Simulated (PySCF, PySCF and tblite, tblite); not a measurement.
# C6H7NO2: a path driven as rotation about a bond, and NMR exchange

Aim: the barrier and rate of rotation about a bond in C6H7NO2 (`CC#C/C(=N/C)C(=O)O`), and what it does to NMR lines.

Programs: PySCF 2.14.0 with density-fitted response routines of our own, and tblite 0.8.0. All values are computed, except where a source is named. Atoms count from 0 throughout.

## 1. The starting structure

16 atoms, charge 0, multiplicity 1; geometry from: force field or distance geometry start.

Bonds of the start (Å): C0–C1 1.47, C0–H10 1.08, C0–H11 1.10, C0–H9 1.09, C1–C2 1.19, C2–C3 1.45, C3–C6 1.52, C3–N4 1.28, C5–H12 1.09, C5–H13 1.09, C5–H14 1.10, C6–O7 1.21, C6–O8 1.34, N4–C5 1.46, O8–H15 0.98.

## 2. GFN2-xTB relaxation, start minimum

Job settings and geometry (Å):

```
{"job": {"xc": "GFN2-xTB", "basis": "xTB", "kind": "relax"}, "charge": 0, "multiplicity": 1}
C      3.090200     1.831400     0.457700
C      1.844800     1.079000     0.239500
C      0.844700     0.451900     0.070000
C     -0.381500    -0.281600    -0.159700
N     -0.945600     0.043100    -1.257000
C     -2.188300    -0.647700    -1.599600
C     -0.891000    -1.322500     0.831200
O     -0.776800    -2.521500     0.697300
O     -1.490100    -0.765900     1.889500
H      3.101900     2.719200    -0.178400
H      3.956500     1.221700     0.225800
H      3.158800     2.162300     1.500000
H     -2.016900    -1.713600    -1.756600
H     -2.580000    -0.229500    -2.528400
H     -2.949200    -0.501100    -0.821200
H     -1.785100    -1.516300     2.454800
```

On the command line:

```console
> OMP_NUM_THREADS=1 python ens_run.py task.json out
```

The driver reads the study from task.json and runs its stages one after another.

The program printed:

```text
step      E/eV     max force
  0    -745.13913    2.203
  1    -745.11156    4.815
  2    -745.24019    0.697
  3    -745.25375    0.627
  4    -745.26741    0.559
  5    -745.27698    0.315
  6    -745.28418    0.237
  7    -745.28963    0.183
  8    -745.29236    0.126
  9    -745.29406    0.087
 10    -745.29509    0.083
 11    -745.29582    0.088
 12    -745.29675    0.095
 13    -745.29801    0.121
 14    -745.29937    0.116
 15    -745.30061    0.090
 16    -745.30166    0.081
 17    -745.30257    0.071
 18    -745.30340    0.065
 19    -745.30424    0.077
 20    -745.30519    0.095
 21    -745.30626    0.095
 22    -745.30724    0.081
 23    -745.30802    0.066
 24    -745.30876    0.079
 25    -745.30968    0.107
 26    -745.31082    0.108
 27    -745.31204    0.085
 28    -745.31326    0.083
 29    -745.31455    0.107
 30    -745.31597    0.117
 31    -745.31733    0.093
 32    -745.31834    0.073
 33    -745.31914    0.070
 34    -745.31996    0.076
 35    -745.32070    0.078
 36    -745.32122    0.053
 37    -745.32152    0.051
 38    -745.32169    0.044
 39    -745.32181    0.036
 40    -745.32191    0.025
 41    -745.32203    0.031
 42    -745.32214    0.032
 43    -745.32232    0.043
 44    -745.32251    0.048
 45    -745.32272    0.033
 46    -745.32287    0.031
 47    -745.32298    0.026
 48    -745.32307    0.027
 49    -745.32316    0.025
 50    -745.32324    0.030
 51    -745.32332    0.028
 52    -745.32341    0.027
 53    -745.32351    0.026
 54    -745.32363    0.027
 55    -745.32373    0.026
 56    -745.32381    0.016
 57    -745.32386    0.016
 58    -745.32390    0.015
 59    -745.32392    0.013
 60    -745.32395    0.011
 61    -745.32396    0.012
 62    -745.32398    0.008
 63    -745.32399    0.009
 64    -745.32400    0.008
 65    -745.32400    0.014
 66    -745.32401    0.004
 67    -745.32401    0.005
 68    -745.32401    0.007
 69    -745.32402    0.005
 70    -745.32403    0.008
 71    -745.32403    0.008
 72    -745.32404    0.008
 73    -745.32406    0.013
 74    -745.32408    0.014
 75    -745.32410    0.011
 76    -745.32412    0.013
 77    -745.32415    0.017
 78    -745.32419    0.022
 79    -745.32427    0.027
 80    -745.32439    0.032
 81    -745.32452    0.030
 82    -745.32465    0.026
 83    -745.32479    0.031
 84    -745.32494    0.078
 85    -745.32523    0.084
 86    -745.32558    0.061
 87    -745.32563    0.130
 88    -745.32662    0.141
 89    -745.32699    0.035
 90    -745.32738    0.069
 91    -745.32763    0.117
 92    -745.32794    0.032
 93    -745.32809    0.100
 94    -745.32839    0.109
 95    -745.32893    0.130
 96    -745.32942    0.045
 97    -745.33001    0.074
 98    -745.33086    0.106
 99    -745.33277    0.146
100    -745.33457    0.090
101    -745.28564    1.507
102    -745.33628    0.155
103    -745.33716    0.126
104    -745.33929    0.103
105    -745.34024    0.119
106    -745.34234    0.111
107    -745.34374    0.110
108    -745.34532    0.140
109    -745.34704    0.223
110    -745.34611    0.309
111    -745.35018    0.084
112    -745.35136    0.078
113    -745.35386    0.197
114    -745.35553    0.087
115    -745.35781    0.084
116    -745.36040    0.137
117    -745.36115    0.104
118    -745.36214    0.089
119    -745.36244    0.073
120    -745.36279    0.058
121    -745.36318    0.047
122    -745.36344    0.042
123    -745.36371    0.034
124    -745.36389    0.040
125    -745.36404    0.042
126    -745.36427    0.039
127    -745.36452    0.047
128    -745.36478    0.056
129    -745.36496    0.132
130    -745.36522    0.051
131    -745.36551    0.073
132    -745.36590    0.070
133    -745.36618    0.047
134    -745.36650    0.049
135    -745.36682    0.064
136    -745.36711    0.059
137    -745.36742    0.051
138    -745.36778    0.059
139    -745.36840    0.074
140    -745.36906    0.091
141    -745.36972    0.063
142    -745.37016    0.066
143    -745.37045    0.087
144    -745.37079    0.062
145    -745.37104    0.042
146    -745.37118    0.034
147    -745.37129    0.028
148    -745.37141    0.027
149    -745.37153    0.018
150    -745.37161    0.022
151    -745.37165    0.016
152    -745.37169    0.019
153    -745.37172    0.018
154    -745.37177    0.023
155    -745.37182    0.015
156    -745.37186    0.014
157    -745.37189    0.012
158    -745.37192    0.014
159    -745.37197    0.016
160    -745.37200    0.013
161    -745.37202    0.007
162    -745.37202    0.007
163    -745.37203    0.004
164    -745.37203    0.003
```

Gain 0.233 eV; displacement 0.67 Å root mean square.

## 3. Relaxed scan, rotation

Job settings and geometry (Å):

```
{"job": {"xc": "GFN2-xTB", "basis": "xTB", "coordinate": [["t", [2, 3, 4, 5], 0.5], ["t", [6, 3, 4, 5], 0.5]], "kind": "drive"}, "charge": 0, "multiplicity": 1}
C      2.930883     1.806689     0.611274
C      1.722682     1.089792     0.289766
C      0.708457     0.503921     0.012045
C     -0.469453    -0.228891    -0.275796
N     -1.149002     0.050369    -1.307473
C     -2.344364    -0.618405    -1.690381
C     -0.780747    -1.304556     0.741539
O     -1.275062    -2.376278     0.499312
O     -0.451681    -0.925242     1.981454
H      3.020796     2.690994    -0.018428
H      3.795132     1.163482     0.446246
H      2.913498     2.111105     1.657404
H     -2.742044    -1.332482    -0.964489
H     -2.133097    -1.144639    -2.623751
H     -3.088222     0.149450    -1.912490
H     -0.665374    -1.626364     2.618731
```

The program printed:

```text
point  coordinate     E/eV
  0    -75.900     -745.32390
  1    -61.800     -745.18190
  2    -47.700     -744.94146
  3    -32.700     -744.63022
  4    -15.100     -744.52228
  5     -0.000     -744.52459
  6     15.000     -744.52562
  7     31.700     -744.56929
  8     47.600     -744.89485
  9     61.900     -745.15139
 10     76.000     -745.31053
 11     90.000     -745.36254
```

The highest point is number 4, 18.5 kcal/mol above the first.

## 4. Nudged elastic band, leg 1

Changed since step 3:

```diff
@@ -1,2 +1,2 @@
-{"job": {"xc": "GFN2-xTB", "basis": "xTB", "coordinate": [["t", [2, 3, 4, 5], 0.5], ["t", [6, 3, 4, 5], 0.5]], "kind": "drive"}, "charge": 0, "multiplicity": 1}
+{"job": {"xc": "GFN2-xTB", "basis": "xTB", "kind": "neb"}, "charge": 0, "multiplicity": 1}
 C      2.930883     1.806689     0.611274
```

The program printed:

```text
image   E - E0 / eV
  0       0.0000
  1       0.1326
  2       0.8478
  3       0.3508
  4       0.1194
  5       0.0208
  6       0.0053
```

The run did not converge, so its numbers are no properties of the molecule.

## 5. Saddle search, leg 1

Job settings and geometry (Å):

```
{"job": {"xc": "GFN2-xTB", "basis": "xTB", "kind": "saddle"}, "charge": 0, "multiplicity": 1}
C      2.716971     1.889210     0.466764
C      1.559098     1.045963     0.300176
C      0.591915     0.342594     0.167853
C     -0.540365    -0.511446     0.003004
N     -1.333633    -0.443792    -0.945006
C     -2.277411    -0.330555    -1.943252
C     -0.700654    -1.564839     1.091021
O     -1.424659    -2.521521     1.005399
O      0.036340    -1.300486     2.178088
H      2.674832     2.729032    -0.226192
H      3.619179     1.309592     0.272147
H      2.753916     2.266229     1.488451
H     -3.251211    -0.753793    -1.652883
H     -1.910304    -0.896706    -2.803266
H     -2.404829     0.713644    -2.265315
H     -0.109184    -1.973127     2.863010
```

The program printed:

```text
step      E/eV     max force
  0    -744.52228   0.1797
  1    -744.52368   0.2271
  2    -744.52185   0.1880
  3    -744.52265   0.4000
  4    -744.52441   0.0851
  5    -744.52532   0.0892
  6    -744.52636   0.0982
  7    -744.52679   0.0416
  8    -744.52683   0.1675
  9    -744.52704   0.0765
 10    -744.52716   0.0971
 11    -744.52729   0.0229
 12    -744.52731   0.0054
 13    -744.52724   0.0438
 14    -744.52731   0.0142
 15    -744.52732   0.0173
 16    -744.52734   0.0028
lowest wavenumbers (cm-1): -396.0 17.6 31.5 65.9 70.8 108.9
```

Point group C1; 1 imaginary mode, 396i cm⁻¹, carried by N4, C5. Steps downhill from it reached both ends.

At the saddle the angle C3–N4–C5 (179°) is nearly straight.

## 6. Shieldings, start: PBE0/pcSseg-1 in chloroform

Job settings and geometry (Å):

```
{"job": {"kind": "nmr", "xc": "PBE0", "basis": "pcSseg-1", "solvent": "chloroform", "pop": false}, "charge": 0, "multiplicity": 1}
C      2.930883     1.806689     0.611274
C      1.722682     1.089792     0.289766
C      0.708457     0.503921     0.012045
C     -0.469453    -0.228891    -0.275796
N     -1.149002     0.050369    -1.307473
C     -2.344364    -0.618405    -1.690381
C     -0.780747    -1.304556     0.741539
O     -1.275062    -2.376278     0.499312
O     -0.451681    -0.925242     1.981454
H      3.020796     2.690994    -0.018428
H      3.795132     1.163482     0.446246
H      2.913498     2.111105     1.657404
H     -2.742044    -1.332482    -0.964489
H     -2.133097    -1.144639    -2.623751
H     -3.088222     0.149450    -1.912490
H     -0.665374    -1.626364     2.618731
```

The program printed:

```text
coarse grid: 14096 points
cycle   1  E = -437.1939268243  dE =  1.589e+00  |g| = 9.580e-01  |ddm| = 4.179e+00
cycle   2  E = -436.8691999269  dE =  3.247e-01  |g| = 1.647e+00  |ddm| = 1.915e+00
cycle   3  E = -437.3541437544  dE = -4.849e-01  |g| = 2.662e-01  |ddm| = 1.330e+00
cycle   4  E = -437.3664261516  dE = -1.228e-02  |g| = 9.802e-02  |ddm| = 2.445e-01
cycle   5  E = -437.3680649781  dE = -1.639e-03  |g| = 2.337e-02  |ddm| = 7.544e-02
cycle   6  E = -437.3681685763  dE = -1.036e-04  |g| = 1.065e-02  |ddm| = 2.751e-02
cycle   7  E = -437.3681943895  dE = -2.581e-05  |g| = 3.156e-03  |ddm| = 1.011e-02
cycle   8  E = -437.3681965917  dE = -2.202e-06  |g| = 4.160e-04  |ddm| = 2.598e-03
final grid: 138264 points
cycle   9  E = -437.4409301641  dE = -2.901e-05  |g| = 1.140e-02  |ddm| = 6.298e-02
cycle  10  E = -437.4409002177  dE =  2.995e-05  |g| = 1.730e-02  |ddm| = 2.242e-02
cycle  11  E = -437.4409544677  dE = -5.425e-05  |g| = 2.459e-03  |ddm| = 1.307e-02
cycle  12  E = -437.4409556139  dE = -1.146e-06  |g| = 4.960e-04  |ddm| = 1.812e-03
cycle  13  E = -437.4409556573  dE = -4.346e-08  |g| = 1.347e-04  |ddm| = 4.368e-04
cycle  14  E = -437.4409556600  dE = -2.674e-09  |g| = 7.889e-05  |ddm| = 1.539e-04
cycle  15  E = -437.4409556613  dE = -1.330e-09  |g| = 1.540e-05  |ddm| = 6.699e-05
cycle  16  E = -437.4409556614  dE = -5.423e-11  |g| = 3.478e-06  |ddm| = 1.565e-05
converged SCF energy = -437.4409556614

GIAO shielding tensors (ppm)
atom      isotropic    diamagn.    paramagn.     s11        s22        s33       span
  0 C      182.165     254.455     -72.290    174.292    175.319    196.886     22.594
  1 C       86.346     267.183    -180.837     14.279     17.526    227.232    212.953
  2 C      102.510     251.663    -149.152     15.146     20.269    272.116    256.970
  3 C       41.213     258.185    -216.972    -56.360     66.552    113.445    169.805
  4 N     -155.301     327.224    -482.525   -579.097   -168.669    281.863    860.960
  5 C      140.443     246.030    -105.587    113.677    137.864    169.789     56.113
  6 C       22.426     251.039    -228.613    -73.996     61.414     79.861    153.857
  7 O      -96.286     402.500    -498.786   -316.941   -244.622    272.706    589.647
  8 O      113.198     393.796    -280.598    -53.557    161.850    231.302    284.859
  9 H       29.313      27.880       1.433     24.129     27.442     36.368     12.240
 10 H       29.313      28.297       1.016     24.394     27.380     36.165     11.771
 11 H       29.304      28.641       0.663     24.216     27.611     36.085     11.869
 12 H       27.214      29.419      -2.206     22.635     29.146     29.861      7.226
 13 H       27.622      27.537       0.085     25.120     25.637     32.109      6.989
 14 H       27.609      27.458       0.150     24.459     26.410     31.957      7.498
 15 H       24.381      29.498      -5.117     19.846     21.718     31.580     11.734
```

Wall time 19 s (1 thread of Intel Xeon 6975P-C, shared host); peak memory 0.93 GiB.

In short: HOMO -7.42 eV, LUMO -1.87 eV; dipole 2.69 D.

[end of part 1 of 2]
